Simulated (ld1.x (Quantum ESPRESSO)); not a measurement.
**Co: generating and testing a TM potential**

Aim: build the potential from the settings below, then test how well it stands in for the atom: other configurations, scattering, ghost states and the plane-wave cutoff that it needs.

Program: ld1.x (Quantum ESPRESSO) 7.5. Reference atom: PBEsol, scalar-relativistic, spherical and spin-unpolarised. All values are calculated.

## (1) The design

Typed settings, in words:

```
element                 : cobalt (Co, Z = 27)
type                    : norm-conserving Troullier–Martins (Kleinman–Bylander form)
frozen core             : [Ar]
valence charge          : 9
reference configuration : 3d7 4s2 4p0
partial waves           : 4p (bound, empty): rc 2.15 bohr; 3d (bound): rc 1.05 bohr; 4s (bound): rc 2.25 bohr
local potential         : the s channel
core correction         : Bessel-smoothed model core inside 0.70 bohr
```

The outer shells as boxes (Hund's rule for the drawing; the calculation is spin-unpolarised):

```
[Ar] core
3d [↑↓][↑↓][↑ ][↑ ][↑ ]
4s [↑↓]
4p [  ][  ][  ]
```

The nodes and maxima of the atom's own shells, from an earlier all-electron run, set the scale for the radii.

All-electron outer shells of the reference configuration (PBEsol, scalar-relativistic, ld1.x):

```
shell  level (eV)  outermost node (bohr)  outermost maximum (bohr)
   3s     -102.14                   0.31                      0.66
   3p      -65.51                   0.28                      0.68
   3d       -8.23                      –                      0.66
   4s       -5.49                   0.96                      2.32
   4p       -1.25                   1.05                      3.21
```

## (2) Generating the potential

Co.in

```
 &input
   title='Co', zed=27., rel=1, dft='PBESOL', iswitch=3,
   config='[Ar] 3d7 4s2 4p0',
   nld=3, rlderiv=2.45, eminld=-3.0, emaxld=5.0, deld=0.02
 /
 &inputp
   pseudotype=2, tm=.true., lloc=0,
   nlcc=.true., new_core_ps=.true., rcore=0.70,
   file_pseudopw='Co.UPF', file_wfcaegen='ae.wfc', file_wfcncgen='nc.wfc', file_beta='beta', file_chi='chi'
 /
3
4P  2  1   0.00   0.00  2.15  2.15  0.0
3D  3  2   7.00   0.00  1.05  1.05  0.0
4S  1  0   2.00   0.00  2.25  2.25  0.0
 &test
   configts(1)='3d7 4s2 4p0'
 /
```

Run with:

```console
ld1.x < Co.in > Co.out
```

Output in Co.out (without the banner and most projector matrices):

```text
     Program LD1 v.7.5
     --------------------------- All-electron run ----------------------------

     Co
     scalar relativistic calculation

     atomic number is 27.00
     dft =PBESOL   lsd =0 sic =0 latt =0  beta=0.20 tr2=1.0E-14
     Exchange-correlation= PBESOL
                           (   1   4  10   8   0   0   0)
     mesh =1193 r(mesh) =  99.89935 a.u. xmin = -7.00 dx = 0.01250
     1 Ry =  13.60569312 eV, c = 137.03599908

     n l     nl                  e(Ry)          e(Ha)          e(eV)
     1 0     1S 1( 2.00)      -557.5279      -278.7639     -7585.5535
     2 0     2S 1( 2.00)       -66.0073       -33.0036      -898.0745
     2 1     2P 1( 6.00)       -56.5538       -28.2769      -769.4538
     3 0     3S 1( 2.00)        -7.5070        -3.7535      -102.1374
     3 1     3P 1( 6.00)        -4.8149        -2.4075       -65.5103
     3 2     3D 1( 7.00)        -0.6049        -0.3024        -8.2295
     4 0     4S 1( 2.00)        -0.4034        -0.2017        -5.4889
     4 1     4P 1( 0.00)        -0.0917        -0.0458        -1.2473

     final scf error:  1.3E-15 reached in  29 iterations

     Etot =   -2783.805460 Ry,   -1391.902730 Ha,  -37875.602796 eV

     Ekin =    2819.428734 Ry,    1409.714367 Ha,   38360.282133 eV
     Encl =   -6671.587230 Ry,   -3335.793615 Ha,  -90771.568499 eV
     Eh   =    1184.439232 Ry,     592.219616 Ha,   16115.116720 eV
     Exc  =    -116.086195 Ry,     -58.043098 Ha,   -1579.433151 eV

     normalization and overlap integrals

     s(1S/1S) =  1.000000  <r> =   0.0562  <r2> =    0.0043  r(max) =   0.0366
     s(2S/2S) =  1.000000  <r> =   0.2557  <r2> =    0.0772  r(max) =   0.2131
     s(2P/2P) =  1.000000  <r> =   0.2251  <r2> =    0.0622  r(max) =   0.1723
     s(3S/3S) =  1.000000  <r> =   0.7743  <r2> =    0.6927  r(max) =   0.6648
     s(3P/3P) =  1.000000  <r> =   0.8165  <r2> =    0.7877  r(max) =   0.6816
     s(3D/3D) =  1.000000  <r> =   1.0715  <r2> =    1.5579  r(max) =   0.6648
     s(4S/4S) =  1.000000  <r> =   2.8807  <r2> =    9.6862  r(max) =   2.3202
     s(4P/4P) =  1.000000  <r> =   4.3669  <r2> =   23.2167  r(max) =   3.2113

     ------------------------ End of All-electron run ------------------------

     --------------------- Generating NC pseudopotential ---------------------

      Generating local pot.: lloc=0, matching radius rcloc =   2.2500

      Computing core charge for nlcc:

       r > 0.71 : true rho core
      Core charge pseudized with two Bessel functions
      Integrated core pseudo-charge :   9.34

      Wfc   4P  rcut= 2.126  Using Troullier-Martins method

      Wfc   3D  rcut= 1.056  Using Troullier-Martins method

     ------------------- End of pseudopotential generation -------------------

     [... the all-electron block is printed once more ...]


     Computing logarithmic derivative in   2.45452
     Computing logarithmic derivative in   2.45452
     Computing the partial wave expansion
       no projector for channel:   0
     R is outside the sphere for l=    1 j= 0.00
     R is outside the sphere for l=    2 j= 0.00

     ---------------------- Testing the pseudopotential ----------------------

     Co
     scalar relativistic calculation

     atomic number is 27.00   valence charge is  9.00
     dft =PBESOL   lsd =0 sic =0 latt =0  beta=0.20 tr2=1.0E-14
     mesh =1193 r(mesh) =  99.89935 xmin = -7.00 dx = 0.01250

     n l     nl             e AE (Ry)        e PS (Ry)    De AE-PS (Ry)
     3 2     3D   1( 7.00)       -0.60486       -0.60486        0.00000
     1 0     4S   1( 2.00)       -0.40343       -0.40343        0.00000
     2 1     4P   1( 0.00)       -0.09167       -0.09167       -0.00000

     eps = 6.6E-15  iter = 10

     Etot =   -2783.805460 Ry,   -1391.902730 Ha,  -37875.602796 eV
     Etotps =   -76.428038 Ry,     -38.214019 Ha,   -1039.856431 eV

     Ekin =     100.207361 Ry,      50.103680 Ha,    1363.390599 eV
     Encl =     -84.761690 Ry,     -42.380845 Ha,   -1153.241538 eV
     Ehrt =      55.130538 Ry,      27.565269 Ha,     750.089185 eV
     Ecxc =     -33.330801 Ry,     -16.665401 Ha,    -453.488650 eV
     (Ecc =     -17.705439 Ry,      -8.852720 Ha,    -240.894771 eV)
     Epseu=    -113.673446 Ry,     -56.836723 Ha,   -1546.606026 eV

     ---------------------- End of pseudopotential test ----------------------
```

Wall time 1.3 s (1 thread of Neoverse-V1, shared host). (Generation and the later configuration tests together.)

Partial waves on a coarse radial grid (AE all-electron, PS pseudo):

| r (bohr) | 3d AE | 3d PS |
| --- | --- | --- |
| 0.113 | 0.1064 | 0.0333 |
| 0.225 | 0.3871 | 0.2196 |
| 0.338 | 0.6581 | 0.5457 |
| 0.450 | 0.8384 | 0.8428 |
| 0.563 | 0.9296 | 0.9899 |
| 0.675 | 0.9518 | 0.9982 |
| 0.788 | 0.9305 | 0.9466 |
| 0.900 | 0.8848 | 0.8867 |
| 1.013 | 0.8266 | 0.8266 |
| 1.125 | 0.7644 | 0.7644 |
| 1.238 | 0.7016 | 0.7016 |
| 1.350 | 0.6417 | 0.6417 |
| 1.463 | 0.5849 | 0.5849 |
| 1.575 | 0.5328 | 0.5328 |
| 1.688 | 0.4845 | 0.4845 |
| 1.800 | 0.4409 | 0.4409 |
| 1.913 | 0.4010 | 0.4010 |
| 2.025 | 0.3650 | 0.3650 |
| 2.138 | 0.3321 | 0.3321 |
| 2.250 | 0.3025 | 0.3025 |
| 2.363 | 0.2754 | 0.2754 |
| 2.475 | 0.2511 | 0.2511 |
| 2.588 | 0.2287 | 0.2287 |
| 2.700 | 0.2086 | 0.2086 |
| 2.813 | 0.1901 | 0.1901 |
| 2.925 | 0.1735 | 0.1735 |

## (3) Transferability test

Co.test.in

```
 &input
   title='Co', zed=27., rel=1, dft='PBESOL', iswitch=2,
   config='[Ar] 3d7 4s2 4p0'
 /
 &test
   file_pseudo='Co.UPF', nconf=8,
   configts(1)='3d7 4s2 4p0',
   configts(2)='3d7 4s1 4p0',
   configts(3)='3d7 4s0 4p0',
   configts(4)='3d6 4s0 4p0',
   configts(5)='3d7 4s1 4p1',
   configts(6)='3d7 4s0 4p2',
   configts(7)='3d7.5 4s1.5 4p0',
   configts(8)='3d6 4s2 4p0'
 /
```

Run with:

```console
ld1.x < Co.test.in > Co.test.out
```

Co.test.out, the pseudopotential blocks:

```text
     ---------------------- Testing the pseudopotential ----------------------

     Co
     scalar relativistic calculation

     atomic number is 27.00   valence charge is  9.00
     dft =PBESOL   lsd =0 sic =0 latt =0  beta=0.20 tr2=1.0E-14
     mesh =1193 r(mesh) =  99.89935 xmin = -7.00 dx = 0.01250

     n l     nl             e AE (Ry)        e PS (Ry)    De AE-PS (Ry)
     3 2     3D   1( 7.00)       -0.60486       -0.60486        0.00000
     1 0     4S   1( 2.00)       -0.40343       -0.40343        0.00000
     2 1     4P   1( 0.00)       -0.09167       -0.09167       -0.00000

     eps = 7.8E-15  iter = 10

     Etot =   -2783.805460 Ry,   -1391.902730 Ha,  -37875.602796 eV
     Etotps =   -76.428038 Ry,     -38.214019 Ha,   -1039.856429 eV

     Ekin =     100.207361 Ry,      50.103681 Ha,    1363.390603 eV
     Encl =     -84.761690 Ry,     -42.380845 Ha,   -1153.241539 eV
     Ehrt =      55.130538 Ry,      27.565269 Ha,     750.089186 eV
     Ecxc =     -33.330801 Ry,     -16.665401 Ha,    -453.488651 eV
     (Ecc =     -17.705439 Ry,      -8.852720 Ha,    -240.894771 eV)
     Epseu=    -113.673447 Ry,     -56.836723 Ha,   -1546.606029 eV

     ---------------------- End of pseudopotential test ----------------------

     ---------------------- Testing the pseudopotential ----------------------

     Co
     [...]
     n l     nl             e AE (Ry)        e PS (Ry)    De AE-PS (Ry)
     3 2     3D   1( 7.00)       -1.24860       -1.24303       -0.00557  !
     1 0     4S   1( 1.00)       -0.93769       -0.93925        0.00157
     2 1     4P   1( 0.00)       -0.54515       -0.54619        0.00104

     eps = 4.7E-16  iter =  9

     Etot =   -2783.140642 Ry,   -1391.570321 Ha,  -37866.557492 eV
     Etotps =   -75.762543 Ry,     -37.881272 Ha,   -1030.801911 eV
     dEtot_ae =       0.664818 Ry
     dEtot_ps =       0.665495 Ry,   Delta E=      -0.000677 Ry

     [...]
     ---------------------- End of pseudopotential test ----------------------

     ---------------------- Testing the pseudopotential ----------------------

     Co
     [...]
     n l     nl             e AE (Ry)        e PS (Ry)    De AE-PS (Ry)
     3 2     3D   1( 7.00)       -1.98701       -1.97690       -0.01011  !
     1 0     4S   1( 0.00)       -1.52376       -1.53014        0.00638  !
     2 1     4P   1( 0.00)       -1.06215       -1.06734        0.00519  !

     eps = 6.2E-15  iter =  9

     Etot =   -2781.913433 Ry,   -1390.956717 Ha,  -37849.860468 eV
     Etotps =   -74.531638 Ry,     -37.265819 Ha,   -1014.054600 eV
     dEtot_ae =       1.892026 Ry
     dEtot_ps =       1.896400 Ry,   Delta E=      -0.004373 Ry

     [...]
     ---------------------- End of pseudopotential test ----------------------

     ---------------------- Testing the pseudopotential ----------------------

     Co
     [...]
     n l     nl             e AE (Ry)        e PS (Ry)    De AE-PS (Ry)
     3 2     3D   1( 6.00)       -3.31702       -3.39758        0.08056  !
     1 0     4S   1( 0.00)       -2.36080       -2.37394        0.01313  !
     2 1     4P   1( 0.00)       -1.80280       -1.80633        0.00354

     eps = 4.9E-16  iter =  7

     Etot =   -2779.279464 Ry,   -1389.639732 Ha,  -37814.023495 eV
     Etotps =   -71.867003 Ry,     -35.933501 Ha,    -977.800388 eV
     dEtot_ae =       4.525995 Ry
     dEtot_ps =       4.561035 Ry,   Delta E=      -0.035040 Ry

     [...]
     ---------------------- End of pseudopotential test ----------------------

     ---------------------- Testing the pseudopotential ----------------------

     Co
     [...]
     n l     nl             e AE (Ry)        e PS (Ry)    De AE-PS (Ry)
     3 2     3D   1( 7.00)       -0.73701       -0.73522       -0.00179
     1 0     4S   1( 1.00)       -0.48757       -0.48802        0.00045
     2 1     4P   1( 1.00)       -0.15556       -0.15563        0.00007

     eps = 5.2E-15  iter = 16

     Etot =   -2783.483325 Ry,   -1391.741663 Ha,  -37871.219934 eV
     Etotps =   -76.105684 Ry,     -38.052842 Ha,   -1035.470585 eV
     dEtot_ae =       0.322134 Ry
     dEtot_ps =       0.322354 Ry,   Delta E=      -0.000219 Ry

     [...]
     ---------------------- End of pseudopotential test ----------------------

     ---------------------- Testing the pseudopotential ----------------------

     Co
     [...]
     n l     nl             e AE (Ry)        e PS (Ry)    De AE-PS (Ry)
     3 2     3D   1( 7.00)       -0.85050       -0.84768       -0.00282
     1 0     4S   1( 0.00)       -0.55418       -0.55516        0.00099
     2 1     4P   1( 2.00)       -0.20549       -0.20565        0.00016

     eps = 9.2E-15  iter =  9

     Etot =   -2783.142810 Ry,   -1391.571405 Ha,  -37866.586990 eV
     Etotps =   -75.764539 Ry,     -37.882269 Ha,   -1030.829066 eV
     dEtot_ae =       0.662650 Ry
     dEtot_ps =       0.663499 Ry,   Delta E=      -0.000849 Ry

     [...]
     ---------------------- End of pseudopotential test ----------------------

     ---------------------- Testing the pseudopotential ----------------------

     Co
     [...]
     n l     nl             e AE (Ry)        e PS (Ry)    De AE-PS (Ry)
     3 2     3D   1( 7.50)       -0.44612       -0.42785       -0.01827  !
     1 0     4S   1( 1.50)       -0.36049       -0.36421        0.00372
     2 1     4P   1( 0.00)       -0.07252       -0.07428        0.00176

     eps = 6.8E-15  iter = 13

     Etot =   -2783.876374 Ry,   -1391.938187 Ha,  -37876.567637 eV
     Etotps =   -76.492954 Ry,     -38.246477 Ha,   -1040.739656 eV
     dEtot_ae =      -0.070914 Ry
     dEtot_ps =      -0.064916 Ry,   Delta E=      -0.005999 Ry

     [...]
     ---------------------- End of pseudopotential test ----------------------

     ---------------------- Testing the pseudopotential ----------------------

     Co
     [...]
     n l     nl             e AE (Ry)        e PS (Ry)    De AE-PS (Ry)
     3 2     3D   1( 6.00)       -1.67709       -1.74730        0.07021  !
     1 0     4S   1( 2.00)       -1.06994       -1.06629       -0.00365
     2 1     4P   1( 0.00)       -0.63440       -0.62892       -0.00548  !

     eps = 3.7E-15  iter = 17

     Etot =   -2782.687489 Ry,   -1391.343744 Ha,  -37860.392029 eV
     Etotps =   -75.278813 Ry,     -37.639407 Ha,   -1024.220433 eV
     dEtot_ae =       1.117971 Ry
     dEtot_ps =       1.149225 Ry,   Delta E=      -0.031254 Ry

     [...]
     ---------------------- End of pseudopotential test ----------------------
```

The tests as a table, with energies relative to 3d7 4s2 4p0.

| valence configuration | charge | ΔE all-electron (eV) | error AE − PS (meV) |
| --- | --- | --- | --- |
| 3d7 4s1 4p0 | +1 | 9.045 | -9.2 |
| 3d7 4s0 4p0 | +2 | 25.742 | -59 |
| 3d6 4s0 4p0 | +3 | 61.579 | -477 |
| 3d7 4s1 4p1 | 0 | 4.383 | -3.0 |
| 3d7 4s0 4p2 | 0 | 9.016 | -12 |
| 3d7.5 4s1.5 4p0 | 0 | -0.965 | -82 |
| 3d6 4s2 4p0 | +1 | 15.211 | -425 |

## (4) Does it scatter like the atom?

Taken from the files of the generation run. The phase is arctan(r·u′/u) with u = r·R, unwrapped, with energies in Ry. A pole is an energy at which the radial function vanishes at the test radius. The pseudo phase is shifted by a multiple of π to meet the all-electron one at the reference energy. Levels narrower than the energy grid can be missing from the poles. The last column is the largest difference on the grid between −1 and +1 Ry.

| channel | radius (bohr) | reference (Ry) | poles AE | poles PS | window around the reference with phases within 0.05 rad (Ry) | largest difference near zero (rad) |
| --- | --- | --- | --- | --- | --- | --- |
| s | 2.46 | -0.40 | 1.79 | 1.67 | below 3.0 | 0.008 |
| p | 2.46 | -0.09 | 2.88 | 2.83 | the whole range | 0.007 |
| d | 2.46 | -0.60 | -0.46, 4.75 | -0.46 | below 0.6 | 0.079 |

Phases (rad) along the scan:

| E (Ry) | d AE | d PS | s AE | s PS |
| --- | --- | --- | --- | --- |
| -3.00 | 1.342 | 1.344 | 1.285 | 1.283 |
| -2.52 | 1.321 | 1.324 | 1.245 | 1.243 |
| -2.04 | 1.292 | 1.296 | 1.184 | 1.181 |
| -1.56 | 1.245 | 1.251 | 1.080 | 1.077 |
| -1.08 | 1.126 | 1.136 | 0.862 | 0.860 |
| -0.60 | -1.145 | -1.145 | 0.272 | 0.271 |
| -0.12 | -1.800 | -1.784 | -0.747 | -0.749 |
| 0.36 | -1.933 | -1.898 | -1.223 | -1.228 |
| 0.84 | -2.089 | -2.010 | -1.409 | -1.417 |
| 1.32 | -2.391 | -2.181 | -1.507 | -1.518 |
| 1.80 | -3.117 | -2.515 | -1.571 | -1.587 |
| 2.28 | -3.965 | -3.192 | -1.621 | -1.645 |
| 2.76 | -4.338 | -3.895 | -1.665 | -1.703 |
| 3.24 | -4.504 | -4.248 | -1.710 | -1.775 |
| 3.72 | -4.597 | -4.420 | -1.761 | -1.889 |
| 4.20 | -4.659 | -4.518 | -1.829 | -2.150 |
| 4.68 | -4.707 | -4.582 | -1.935 | -3.076 |

## (5) Plane-wave convergence, by spherical Bessel functions

A separate test, outside the generator: the pseudo-atom's Hamiltonian at the reference potential is diagonalised in spherical Bessel functions j_l(qr) that vanish at 20 bohr, with q² up to the cutoff.

All-electron valence levels (Ry): 4p -0.0917, 3d -0.6049, 4s -0.4034. The lowest levels of each channel (Ry) by cutoff; the last column sums, over occupied levels, occupation times the distance from the level at 400 Ry. A positive value at high cutoff is not a bound level.

| cutoff (Ry) | p #1 | d #1 | s #1 | f #1 | Σ f·Δε (mRy) |
| --- | --- | --- | --- | --- | --- |
| 8 | -0.0910 | 0.0623 | -0.3997 | 0.1126 | 4677.4 |
| 25 | -0.0916 | 0.0622 | -0.4032 | 0.1126 | 4670.0 |
| 50 | -0.0917 | 0.0618 | -0.4034 | 0.1126 | 4666.5 |
| 100 | -0.0917 | -0.3073 | -0.4034 | 0.1126 | 2083.1 |
| 180 | -0.0917 | -0.6035 | -0.4034 | 0.1126 | 9.4 |
| 300 | -0.0917 | -0.6048 | -0.4034 | 0.1126 | 0.6 |
| 400 | -0.0917 | -0.6048 | -0.4034 | 0.1126 | 0.0 |

The sum stays within 10 mRy from 180 Ry and within 1 mRy from 300 Ry. The sum leaves out empty levels, which can need more. Ghost test: no level below the all-electron spectrum of its channel (p, d, s, f tested).

## (6) Results

| quantity | value |
| --- | --- |
| cutoffs for 10 and 1 mRy, occupied levels | 180 Ry and 300 Ry |
| bound ghosts | none found |
| largest test error (AE − PS) | -477 meV, for 3d6 4s0 4p0 |
| largest phase difference near zero energy, channels read | 0.079 rad |

In words: By total energies transferability is poor: the largest error is 477 meV on 61.6 eV, for 3d6 4s0 4p0. That test lies far up in energy; among those under 40 eV, nearer to bonding, the largest error is 425 meV. The potential is very hard: the looser tolerance needs 180 Ry. The slowest occupied level is 3d: taken alone it needs 200 Ry to come within 1 mRy, against 21 Ry for 4s. The Bessel-basis test finds no level below the valence levels. Of the channels read, d scatters worst near zero energy, by up to 0.08 rad.
